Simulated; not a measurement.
# C2H4GeO: harmonic frequencies at the relaxed geometry, by script

At which frequencies does C2H4GeO vibrate? A script is to give harmonic frequencies at the relaxed geometry; the system is C2H4GeO. SMILES: C#[C][GeH2][OH].

All numbers are computed with the Python package of the program. Level of theory: CAM-B3LYP/def2-SVP.

### 1 The system

Bond lengths: C1–C2 1.149 Å, C2–Ge3 1.874 Å, Ge3–O4 1.711 Å, C1–H5 1.119 Å, Ge3–H6 1.571 Å, Ge3–H7 1.595 Å, O4–H8 0.970 Å. Angles: C1–C2–Ge3 178.6°, C2–C1–H5 176.8°, C2–Ge3–O4 112.3°, C2–Ge3–H6 109.1°, C2–Ge3–H7 109.5°, O4–Ge3–H6 110.4°, O4–Ge3–H7 108.4°, H6–Ge3–H7 107.0°, Ge3–O4–H8 108.1°.

Input file c2h4geo.xyz:

```xyz
8

C    -0.56440    1.90190   -1.18440
C    -0.20900    1.00400   -0.56240
Ge    0.40200   -0.46860    0.42190
O    -0.70240   -1.77500    0.39080
H    -0.96870    2.76500   -1.77130
H     0.67630   -0.01950    1.90250
H     1.79180   -0.96970   -0.17800
H    -0.33340   -2.49520    0.92510
```

### 2 The code

The input, freq_c2h4geo.py:

```python
import itertools
import logging
import sys

import dft as az
from ase.data import atomic_numbers, covalent_radii
import numpy as np

logging.basicConfig(stream=sys.stdout, format="%(name)s: %(message)s")
log = logging.getLogger("run")
log.setLevel(logging.INFO)

BASIS_SET = "def2-SVP"
FUNCTIONAL = "cam_b3lyp"


def main() -> None:
    system = az.Crystal.molecule_from_extxyz("c2h4geo.xyz")

    base = system.calculation().basis(gaussian=BASIS_SET).functional(FUNCTIONAL)
    symbols = [site.symbol for site in system.cartesian_sites]
    start = np.array([site.position_ang for site in system.cartesian_sites], dtype=float)
    data = base.relax(force_tolerance=0.003).run(threads=1, backend="cpu").report
    end = np.array(data["positions_ang"])

    radius = [covalent_radii[atomic_numbers[s]] for s in symbols]
    span = lambda where, i, j: np.linalg.norm(where[i] - where[j])
    bonded = [(i, j) for i, j in itertools.combinations(range(len(symbols)), 2) if min(span(start, i, j), span(end, i, j)) < 1.2 * (radius[i] + radius[j])]
    log.info("pair        before    after (A)")
    for i, j in bonded:
        print(f"{symbols[i]}{i}-{symbols[j]}{j}".ljust(10), f"{span(start, i, j):8.4f} {span(end, i, j):8.4f}")
    for first, second in list(itertools.combinations(bonded, 2)):
        shared = set(first) & set(second)
        if shared and symbols[(j := shared.pop())] != "H":
            i, k = sorted((set(first) | set(second)) - {j})
            u, v = end[i] - end[j], end[k] - end[j]
            angle = np.degrees(np.arccos(np.clip(u @ v / np.linalg.norm(u) / np.linalg.norm(v), -1, 1)))
            log.info(f"final angle {symbols[i]}{i}-{symbols[j]}{j}-{symbols[k]}{k}: {angle:.2f} deg")

    minimum = az.Crystal.molecule()
    for symbol, place in zip(symbols, end):
        minimum = minimum.atom(symbol, place.tolist())
    vibrating = (
        minimum.calculation()
        .basis(gaussian=BASIS_SET)
        .functional(FUNCTIONAL)
        .phonons(temperatures=(100, 500, 100))
    )
    vib = vibrating.run(threads=1, backend="cpu").report["vibrations"]
    sums = vib["harmonic_sums"]
    modes = [m["omega_inv_cm"] for m in sums["modes_at_gamma"] if m["rigid_motion"] == "no"]
    print("frequencies (1/cm):", " ".join(f"{w:.0f}" for w in modes))
    print("imaginary modes:", sum(w < 0 for w in modes), " zero-point energy:", round(sums["zero_point_energy_ev"], 4), "eV")
    log.info("T (K)   F_vib (eV)   S_vib (meV/K)   C_vib (meV/K)")
    for row in zip(sums["temperatures_k"], sums["vibrational_free_energy_ev"], vib["entropy_ev_per_k"], vib["heat_capacity_ev_per_k"]):
        log.info(f"{row[0]:6.1f} {row[1]:11.4f} {1000 * row[2]:13.4f} {1000 * row[3]:15.4f}")


if __name__ == "__main__":
    main()
```

### 3 What the engine is handed

The engine receives this input (first run):

```yaml
crystal:
  periodic: [false, false, false]
  atoms:
    - { symbol: C, position_ang: [-0.5644, 1.9019, -1.1844] }
    - { symbol: C, position_ang: [-0.209, 1.004, -0.5624] }
    - { symbol: Ge, position_ang: [0.402, -0.4686, 0.4219] }
    - { symbol: O, position_ang: [-0.7024, -1.775, 0.3908] }
    - { symbol: H, position_ang: [-0.9687, 2.765, -1.7713] }
    - { symbol: H, position_ang: [0.6763, -0.0195, 1.9025] }
    - { symbol: H, position_ang: [1.7918, -0.9697, -0.178] }
    - { symbol: H, position_ang: [-0.3334, -2.4952, 0.9251] }
basis:
  gaussian:
    orbitals: def2-SVP
hamiltonian:
  xc: cam_b3lyp
relax:
  f_tol: 0.003
```

### 4 Running it

Launch:

```bash
> python freq_c2h4geo.py
```

Log:

```text
run: pair        before    after (A)
C0-C1        1.1487   1.2103
C0-H4        1.1193   1.0753
C1-Ge2       1.8737   1.8951
Ge2-O3       1.7109   1.7742
Ge2-H5       1.5713   1.5357
Ge2-H6       1.5945   1.5357
O3-H7        0.9697   0.9642
run: final angle C1-C0-H4: 179.67 deg
run: final angle C0-C1-Ge2: 178.54 deg
run: final angle C1-Ge2-O3: 105.21 deg
run: final angle C1-Ge2-H5: 109.61 deg
run: final angle C1-Ge2-H6: 109.59 deg
run: final angle O3-Ge2-H5: 110.54 deg
run: final angle O3-Ge2-H6: 110.54 deg
run: final angle Ge2-O3-H7: 113.61 deg
run: final angle H5-Ge2-H6: 111.18 deg
frequencies (1/cm): 125 142 233 335 534 588 692 726 767 780 810 897 912 2170 2180 2198 3469 3889
imaginary modes: 0  zero-point energy: 1.3296 eV
run: T (K)   F_vib (eV)   S_vib (meV/K)   C_vib (meV/K)
run:  100.0      1.3265        0.1028          0.1854
run:  200.0      1.3066        0.2961          0.4020
run:  300.0      1.2668        0.5010          0.6159
run:  400.0      1.2066        0.7013          0.7746
run:  500.0      1.1271        0.8870          0.8878
```

Wall time 1.8 min (1 thread of AMD EPYC 9R14 (Zen 4), shared host); peak memory 0.32 GiB.

### 5 Inputs of later runs

The engine's inputs for the other runs:

Run 2, against run 1:

```diff
@@ -4,8 +4,8 @@
-    - { symbol: C, position_ang: [-0.5644, 1.9019, -1.1844] }
-    - { symbol: C, position_ang: [-0.209, 1.004, -0.5624] }
-    - { symbol: Ge, position_ang: [0.402, -0.4686, 0.4219] }
-    - { symbol: O, position_ang: [-0.7024, -1.775, 0.3908] }
-    - { symbol: H, position_ang: [-0.9687, 2.765, -1.7713] }
-    - { symbol: H, position_ang: [0.6763, -0.0195, 1.9025] }
-    - { symbol: H, position_ang: [1.7918, -0.9697, -0.178] }
-    - { symbol: H, position_ang: [-0.3334, -2.4952, 0.9251] }
+    - { symbol: C, position_ang: [-0.6142256295407292, 1.905895070655786, -1.2005548509483894] }
+    - { symbol: C, position_ang: [-0.18937711147760442, 0.9747743100485802, -0.5545697428065899] }
+    - { symbol: Ge, position_ang: [0.5159426628469584, -0.45786884302497916, 0.46594772867448153] }
+    - { symbol: O, position_ang: [-0.710662900115214, -1.7369783403583925, 0.3824936279038367] }
+    - { symbol: H, position_ang: [-0.996860322661655, 2.7298746039129034, -1.775881779618407] }
+    - { symbol: H, position_ang: [0.722556367012097, -0.003300869169125732, 1.9181628440880252] }
+    - { symbol: H, position_ang: [1.8351498219676172, -0.9346677631118658, -0.1590858398446811] }
+    - { symbol: H, position_ang: [-0.47032288803146943, -2.534828168952906, 0.8676880125517238] }
@@ -17,2 +17,5 @@
-relax:
-  f_tol: 0.003
+phonons:
+  temperatures:
+    t_min: 100.0
+    t_max: 500.0
+    t_step: 100.0
```

Lines on the test bed's own set-up are left out of the output.

### 6 The runs side by side

One row for each of the 2 runs:

```
run  kind of run  energy from run 1 (eV)  SCF cycles in all  CPU time (s)
  1   relaxation                  0.0000                 66            19
  2      phonons                  0.0000                288            91
```

### 7 How the relaxation of run 1 went

Step by step:

| step | E - E(step 1) (eV) | largest force component (eV/Å) |
| --- | --- | --- |
| 1 | 0.0000 | 7.4305 |
| 2 | -0.3982 | 0.7718 |
| 3 | -0.4209 | 0.2247 |
| 4 | -0.4235 | 0.1005 |
| 5 | -0.4246 | 0.0222 |
| 6 | -0.4246 | 0.0026 |

Step 1 is the start.

Before: Bond lengths: C1–C2 1.149 Å, C2–Ge3 1.874 Å, Ge3–O4 1.711 Å, C1–H5 1.119 Å, Ge3–H6 1.571 Å, Ge3–H7 1.595 Å, O4–H8 0.970 Å. Angles: C1–C2–Ge3 178.6°, C2–C1–H5 176.8°, C2–Ge3–O4 112.3°, C2–Ge3–H6 109.1°, C2–Ge3–H7 109.5°, O4–Ge3–H6 110.4°, O4–Ge3–H7 108.4°, H6–Ge3–H7 107.0°, Ge3–O4–H8 108.1°.

After: Bond lengths: C1–C2 1.210 Å, C2–Ge3 1.895 Å, Ge3–O4 1.774 Å, C1–H5 1.075 Å, Ge3–H6 1.536 Å, Ge3–H7 1.536 Å, O4–H8 0.964 Å. Angles: C1–C2–Ge3 178.5°, C2–C1–H5 179.7°, C2–Ge3–O4 105.2°, C2–Ge3–H6 109.6°, C2–Ge3–H7 109.6°, O4–Ge3–H6 110.5°, O4–Ge3–H7 110.5°, H6–Ge3–H7 111.2°, Ge3–O4–H8 113.6°.

### 8 Vibrations

Frequencies (cm⁻¹; negative: imaginary): 125, 142, 233, 335, 534, 588, 692, 726, 767, 780, 810, 897, 912, 2170, 2180, 2198, 3469, 3889.

### 9 Summary of results

| quantity | value |
| --- | --- |
| runs compared | 2 |
| moves of the relaxation of run 1 | 5 |
| energy gained in run 1 | 0.425 eV |
| last largest force component of run 1 | 0.0026 eV/Å |
| highest frequency | 3889 cm⁻¹ |
| imaginary modes | 0 |
| zero-point energy | 1.330 eV |

In CPU time, run 2 (phonons) cost about 4.8 times as much as run 1 (relaxation). Run 1: After 5 moves the largest shift is 0.154 Å, of atom 8 (H). All frequencies are real, so the geometry is a minimum. The values are harmonic; measured fundamentals also hold anharmonic shifts, mostly downward for stretches. The frequencies are harmonic and unscaled, in a modest basis. The result belongs to the one conformer reached from this start, and soft torsions count as harmonic oscillators.
